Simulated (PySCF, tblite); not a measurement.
# C₄H₁₀GeOSi₂: geometry, infrared bands and NMR shifts

What infrared bands and NMR shifts should C₄H₁₀GeOSi₂ (`O=[C]([GeH3])[Si@H]1C=CC[SiH2]1`) show?

The runs use tblite 0.8.0 and PySCF 2.14.0, with density-fitted response routines of our own; the level of theory stands in each step. All values are computed, except where a source is named. Atoms count from 0, in the outputs and in this text.

**1. Starting geometry**

18 atoms, charge 0, multiplicity 1; geometry from: force field or distance geometry start.

Bonds of the start (Å): O0–C1 1.22, C1–Ge2 1.94, C1–Si3 1.84, Si3–C4 1.84, C4–C5 1.34, C5–C6 1.51, C6–Si7 1.87, Si7–Si3 2.19, Ge2–H8 1.55, Ge2–H9 1.54, Ge2–H10 1.54, Si3–H11 1.46, C4–H12 1.08, C5–H13 1.08, C6–H14 1.11, C6–H15 1.11, Si7–H16 1.47, Si7–H17 1.47.

**2. Relaxing the molecule with GFN2-xTB**

The job: settings as JSON, then the geometry in Å.

```
{"job": {"kind": "relax", "xc": "GFN2-xTB", "basis": "xTB"}, "charge": 0, "multiplicity": 1}
O      2.663100     1.160700    -1.572400
C      1.848500     0.581100    -0.873900
Ge     2.480300    -0.424500     0.660500
Si     0.052400     0.670400    -1.258100
C     -0.717800    -0.998800    -1.156300
C     -1.591800    -1.242300    -0.175800
C     -1.928900    -0.192200     0.858100
Si    -1.078900     1.426700     0.456300
H      1.267100    -1.057600     1.393300
H      3.427400    -1.541500     0.186500
H      3.214400     0.530000     1.623500
H     -0.248800     1.358900    -2.506100
H     -0.470700    -1.762300    -1.879100
H     -2.038400    -2.224400    -0.099300
H     -1.591300    -0.532200     1.861500
H     -3.030600    -0.038500     0.896300
H     -0.201700     1.863300     1.546700
H     -2.062900     2.429600     0.026500
```

Command:

```sh
> OMP_NUM_THREADS=1 python probes_run.py task.json out
```

This one command runs all jobs of the session in turn.

Log:

```text
step      E/eV     max force
  0    -625.61913    2.073
  1    -625.77363    1.169
  2    -625.85853    0.994
  3    -625.91671    0.643
  4    -625.96690    0.793
  5    -626.00961    0.706
  6    -626.03943    0.399
  7    -626.05906    0.355
  8    -626.07256    0.285
  9    -626.08316    0.297
 10    -626.09125    0.271
 11    -626.09899    0.216
 12    -626.10325    0.168
 13    -626.10657    0.166
 14    -626.11010    0.226
 15    -626.11346    0.197
 16    -626.11631    0.145
 17    -626.11852    0.150
 18    -626.12016    0.157
 19    -626.12126    0.115
 20    -626.12190    0.065
 21    -626.12228    0.057
 22    -626.12264    0.073
 23    -626.12303    0.077
 24    -626.12341    0.057
 25    -626.12370    0.043
 26    -626.12388    0.028
 27    -626.12404    0.028
 28    -626.12420    0.030
 29    -626.12436    0.027
 30    -626.12449    0.025
 31    -626.12460    0.023
 32    -626.12468    0.026
 33    -626.12476    0.023
 34    -626.12484    0.025
 35    -626.12490    0.018
 36    -626.12495    0.015
 37    -626.12499    0.014
 38    -626.12503    0.024
 39    -626.12509    0.030
 40    -626.12518    0.026
 41    -626.12527    0.029
 42    -626.12535    0.025
 43    -626.12541    0.018
 44    -626.12546    0.017
 45    -626.12550    0.014
 46    -626.12553    0.012
 47    -626.12556    0.014
 48    -626.12559    0.015
 49    -626.12564    0.018
 50    -626.12571    0.028
 51    -626.12579    0.031
 52    -626.12585    0.023
 53    -626.12589    0.012
 54    -626.12593    0.013
 55    -626.12596    0.021
 56    -626.12599    0.022
 57    -626.12602    0.013
 58    -626.12604    0.013
 59    -626.12606    0.012
 60    -626.12609    0.018
 61    -626.12611    0.017
 62    -626.12613    0.009
```

Step by step: (not every step is listed)

| step | energy from step 0 (eV) | largest force (eV/Å) |
| --- | --- | --- |
| 0 | 0.0000 | 2.0729 |
| 1 | -0.1545 | 1.1687 |
| 2 | -0.2394 | 0.9936 |
| 3 | -0.2976 | 0.6429 |
| 4 | -0.3478 | 0.7927 |
| 5 | -0.3905 | 0.7056 |
| 6 | -0.4203 | 0.3987 |
| 7 | -0.4399 | 0.3550 |
| 8 | -0.4534 | 0.2853 |
| 12 | -0.4841 | 0.1680 |
| 16 | -0.4972 | 0.1448 |
| 20 | -0.5028 | 0.0649 |
| 24 | -0.5043 | 0.0571 |
| 28 | -0.5051 | 0.0302 |
| 32 | -0.5055 | 0.0263 |
| 36 | -0.5058 | 0.0154 |
| 40 | -0.5060 | 0.0259 |
| 44 | -0.5063 | 0.0168 |
| 48 | -0.5065 | 0.0150 |
| 52 | -0.5067 | 0.0225 |
| 56 | -0.5069 | 0.0220 |
| 57 | -0.5069 | 0.0135 |
| 58 | -0.5069 | 0.0128 |
| 59 | -0.5069 | 0.0117 |
| 60 | -0.5070 | 0.0181 |
| 61 | -0.5070 | 0.0168 |
| 62 | -0.5070 | 0.0093 |

Close pairs (by a distance rule), those that changed most:

| bond | before (Å) | after (Å) | change (Å) |
| --- | --- | --- | --- |
| Si3–Si7 | 2.189 | 2.316 | +0.127 |
| C1–Ge2 | 1.940 | 2.027 | +0.087 |
| C1–Si3 | 1.839 | 1.921 | +0.082 |
| Ge2–H8 | 1.552 | 1.502 | -0.050 |
| C6–Si7 | 1.872 | 1.921 | +0.048 |
| Si3–C4 | 1.841 | 1.888 | +0.047 |
| Ge2–H10 | 1.542 | 1.499 | -0.043 |
| Ge2–H9 | 1.539 | 1.498 | -0.042 |

The end geometry stands in the next job.

**3. Harmonic vibrations with GFN2-xTB**

The job: settings as JSON, then the geometry in Å.

```
{"job": {"kind": "ir", "xc": "GFN2-xTB", "basis": "xTB"}, "charge": 0, "multiplicity": 1}
O      2.735654     1.097525    -1.660031
C      1.891349     0.569543    -0.973718
Ge     2.520771    -0.455732     0.657702
Si     0.016632     0.741603    -1.355724
C     -0.737073    -0.981042    -1.184035
C     -1.571116    -1.209951    -0.174192
C     -1.957023    -0.187576     0.847381
Si    -1.145005     1.516233     0.492211
H      1.411289    -1.102777     1.436260
H      3.502049    -1.524808     0.287154
H      3.253132     0.449263     1.601535
H     -0.099940     1.279640    -2.715087
H     -0.515334    -1.780672    -1.877938
H     -2.024587    -2.187787    -0.041463
H     -1.664363    -0.560710     1.832356
H     -3.047148    -0.120326     0.875537
H     -0.383450     1.947174     1.672220
H     -2.194598     2.516718     0.268175
```

Log:

```text
mode    cm-1     km/mol
  1     -69.1      0.13
  2      36.1      0.34
  3      41.2      0.59
  4      67.7      2.46
  5      80.4      1.44
  6     165.0      6.15
  7     249.5     12.16
  8     287.6      8.40
  9     298.4      6.66
 10     332.4     13.16
 11     365.3      8.09
 12     379.7      2.05
 13     440.0     26.02
 14     461.1     44.37
 15     483.5      7.27
 16     522.2      5.55
 17     531.9    247.06
 18     573.1     50.31
 19     598.4    214.17
 20     644.2     24.34
 21     668.5    167.37
 22     705.7     63.19
 23     725.7    369.19
 24     780.0    115.29
 25     789.8     23.84
 26     796.6    207.62
 27     814.9     79.46
 28     837.8    112.61
 29     869.4     91.67
 30     924.7      0.02
 31     994.9     18.73
 32    1111.4      3.93
 33    1146.6     14.50
 34    1257.3     12.62
 35    1314.2      2.04
 36    1452.7     13.50
 37    1645.0     23.35
 38    1672.2    337.44
 39    1926.7    106.48
 40    2031.4    494.42
 41    2040.8    432.79
 42    2192.7    156.67
 43    2209.2    381.81
 44    2216.3    377.00
 45    2941.5     25.05
 46    2968.7     14.54
 47    3000.9     56.93
 48    3047.1     34.48
```

Which atoms move in the most intense modes:

| cm⁻¹ | km/mol | atoms |
| --- | --- | --- |
| 532 | 247.1 | H11 37 %, C1 18 %, Si3 14 % |
| 598 | 214.2 | H11 52 %, H16 13 % |
| 726 | 369.2 | H9 25 %, H10 23 %, H8 18 %, C1 13 % |
| 1672 | 337.4 | C1 55 %, O0 42 % |
| 2031 | 494.4 | H8 48 %, H10 41 % |
| 2041 | 432.8 | H9 65 %, H10 30 % |
| 2209 | 381.8 | H11 72 %, H16 19 % |
| 2216 | 377.0 | H17 87 % |

**4. NMR shieldings: PBE0/pcSseg-1**

Settings changed since step 3:

```diff
@@ -1,2 +1,2 @@
-{"job": {"kind": "ir", "xc": "GFN2-xTB", "basis": "xTB"}, "charge": 0, "multiplicity": 1}
+{"job": {"kind": "nmr", "xc": "PBE0", "basis": "pcSseg-1"}, "charge": 0, "multiplicity": 1}
 O      2.735654     1.097525    -1.660031
```

Method: GIAO PBE0/pcSseg-1 NMR shielding, non-relativistic, gas phase.

Log:

```text
coarse grid: 70864 points
cycle   1  E = -2888.3960974901  dE =  1.895e-01  |g| = 1.130e+00  |ddm| = 4.074e+00
cycle   2  E = -2887.8518459370  dE =  5.443e-01  |g| = 1.955e+00  |ddm| = 2.590e+00
cycle   3  E = -2888.5218871996  dE = -6.700e-01  |g| = 4.577e-01  |ddm| = 2.323e+00
cycle   4  E = -2888.5592367741  dE = -3.735e-02  |g| = 9.314e-02  |ddm| = 3.874e-01
cycle   5  E = -2888.5605266712  dE = -1.290e-03  |g| = 2.590e-02  |ddm| = 1.001e-01
cycle   6  E = -2888.5606722179  dE = -1.455e-04  |g| = 1.271e-02  |ddm| = 3.868e-02
cycle   7  E = -2888.5607114348  dE = -3.922e-05  |g| = 3.133e-03  |ddm| = 1.258e-02
cycle   8  E = -2888.5607137884  dE = -2.354e-06  |g| = 7.868e-04  |ddm| = 3.726e-03
final grid: 146656 points
cycle   9  E = -2888.5607433444  dE =  1.432e-07  |g| = 1.385e-03  |ddm| = 3.390e-03
cycle  10  E = -2888.5607421761  dE =  1.168e-06  |g| = 2.869e-03  |ddm| = 2.984e-03
cycle  11  E = -2888.5607436852  dE = -1.509e-06  |g| = 2.396e-04  |ddm| = 2.065e-03
cycle  12  E = -2888.5607436958  dE = -1.059e-08  |g| = 1.693e-05  |ddm| = 2.224e-04
cycle  13  E = -2888.5607436959  dE = -6.094e-11  |g| = 9.180e-06  |ddm| = 4.025e-05
converged SCF energy = -2888.5607436959

GIAO shielding tensors (ppm)
atom      isotropic    diamagn.    paramagn.     s11        s22        s33       span
  0 O     -781.845     397.177   -1179.022  -2159.390   -567.194    381.049   2540.440
  1 C     -108.110     255.678    -363.788   -280.670   -114.062     70.403    351.074
  2 Ge    1666.793    2755.921   -1089.128   1621.469   1636.071   1742.840    121.371
  3 Si     387.242     881.507    -494.265    379.098    384.456    398.172     19.075
  4 C       52.834     262.302    -209.468    -52.291     53.201    157.592    209.884
  5 C       19.742     254.247    -234.505    -99.720     13.704    145.242    244.961
  6 C      164.450     254.408     -89.958    146.710    153.785    192.857     46.146
  7 Si     426.875     880.845    -453.970    392.376    407.038    481.210     88.834
  8 H       27.415      30.279      -2.864     20.161     25.683     36.401     16.240
  9 H       28.343      29.084      -0.741     22.476     22.672     39.881     17.405
 10 H       28.350      29.153      -0.803     22.328     23.273     39.448     17.120
 11 H       27.168      29.417      -2.248     23.895     24.698     32.911      9.016
 12 H       25.172      31.564      -6.391     23.679     25.202     26.636      2.956
 13 H       24.137      30.391      -6.253     22.198     23.895     26.318      4.119
 14 H       29.214      31.187      -1.973     25.142     27.112     35.387     10.245
 15 H       29.361      28.982       0.380     24.213     27.506     36.365     12.152
 16 H       27.614      29.597      -1.983     24.352     25.653     32.837      8.485
 17 H       27.752      29.053      -1.301     23.726     25.321     34.210     10.484
```

It took 1.8 min on 1 thread of Arm Neoverse N1, shared host; peak memory 1 GiB.

Shifts follow as δ = σ(reference) − σ, with reference shieldings (ppm) from runs at the same level and on the same kind of geometry: ¹H TMS 31.72, ¹³C TMS 186.9, ²⁹Si TMS 349.2, ¹⁷O H2O 336.1, ⁷³Ge GeMe4 1331. The references are single molecules in the gas phase, so shifts against H2O, NH3, PH3, H3PO4 or CFCl3 are not on the usual liquid scales and can be off by tens of ppm. Atoms listed in one row are averaged.

| atoms | environment | σ (ppm) | δ (ppm) |
| --- | --- | --- | --- |
| C1 | carbonyl carbon | -108.1 | 295.0 |
| C5 | alkene CH | 19.7 | 167.2 |
| C4 | alkene CH | 52.8 | 134.1 |
| C6 | allylic sp3 CH2 bonded to Si | 164.5 | 22.5 |
| H13 | hydrogen on an alkene CH | 24.14 | 7.58 |
| H12 | hydrogen on an alkene CH | 25.17 | 6.54 |
| H11 | hydrogen on a silicon bonded to 2 C, Si, in a 5-membered ring | 27.17 | 4.55 |
| H16 | hydrogen on a silicon bonded to C, Si, in a 5-membered ring | 27.61 | 4.10 |
| H17 | hydrogen on a silicon bonded to C, Si, in a 5-membered ring | 27.75 | 3.96 |
| H8, H9, H10 | hydrogen on a germanium bonded to C | 28.04 | 3.68 |
| H14 | hydrogen on an allylic sp3 CH2 bonded to Si | 29.21 | 2.50 |
| H15 | hydrogen on an allylic sp3 CH2 bonded to Si | 29.36 | 2.36 |
| O0 | carbonyl oxygen | -781.8 | 1117.9 |
| Ge2 | germanium bonded to C, 3 H | 1667 | -336 |
| Si3 | silicon bonded to 2 C, Si, H, in a 5-membered ring | 387.2 | -38.1 |
| Si7 | silicon bonded to C, Si, 2 H, in a 5-membered ring | 426.9 | -77.7 |

The run also stored atomic charges by several schemes (e):

| atoms | Mulliken | IAO | Hirshfeld | ESP fit |
| --- | --- | --- | --- | --- |
| O0 | -0.32 | -0.35 | -0.21 | -0.40 |
| C1 | -0.22 | -0.05 | 0.01 | 0.35 |
| Ge2 | 0.24 | 0.38 | 0.26 | 0.06 |
| Si3 | 0.56 | 0.54 | 0.25 | 0.24 |
| C4 | -0.43 | -0.44 | -0.15 | -0.34 |
| C5 | -0.13 | -0.09 | -0.02 | -0.11 |
| C6 | -0.49 | -0.54 | -0.16 | -0.05 |
| Si7 | 0.34 | 0.44 | 0.25 | 0.14 |

Mayer bond orders: O0–C1 1.88, C1–Ge2 0.80, C1–Si3 0.75, Si3–C4 0.88, C4–C5 1.91, C5–C6 1.06, C6–Si7 0.87, Si7–Si3 0.92.

Ring of atoms Si3, C4, C5, C6, Si7: NICS(0) -1.3, NICS(1) -2.5, NICS(1)zz -3.5 ppm (means of both faces).

**5. Summary of results**

| quantity | value |
| --- | --- |
| strongest single infrared mode (GFN2-xTB) | 2031 cm⁻¹, 494 km/mol |
| zero-point energy (GFN2-xTB) | 71.0 kcal/mol |
| ¹³C shifts against TMS (PBE0/pcSseg-1) | 295.0, 167.2, 134.1, 22.5 ppm |
| ¹H shifts against TMS (PBE0/pcSseg-1, means over atoms taken as alike) | 7.58, 6.54, 4.55, 4.10, 3.96, 3.68, 2.50, 2.36 ppm |
| ¹⁷O shifts against H2O (PBE0/pcSseg-1) | 1117.9 ppm |
| ⁷³Ge shifts against GeMe4 (PBE0/pcSseg-1) | -336 ppm |
| ²⁹Si shifts against TMS (PBE0/pcSseg-1) | -38.1, -77.7 ppm |

What this shows: Over 62 steps the energy fell by 0.507 eV; of the close pairs, Si3–Si7 changed most, 2.189 to 2.316 Å. The lowest mode is imaginary (69i cm⁻¹), so the xTB geometry is not a minimum. The strongest single mode, at 2031 cm⁻¹, moves mainly H8 and H10. GFN2-xTB is a fitted tight-binding method: band positions and strengths are rough. Its intensities can rank the bands wrongly. At PBE0/pcSseg-1: The widest tensor belongs to O0: span 2540 ppm, with a paramagnetic part of -1179 ppm. Spin-orbit coupling is left out, which matters for shieldings and couplings at and beside the heavy atoms.
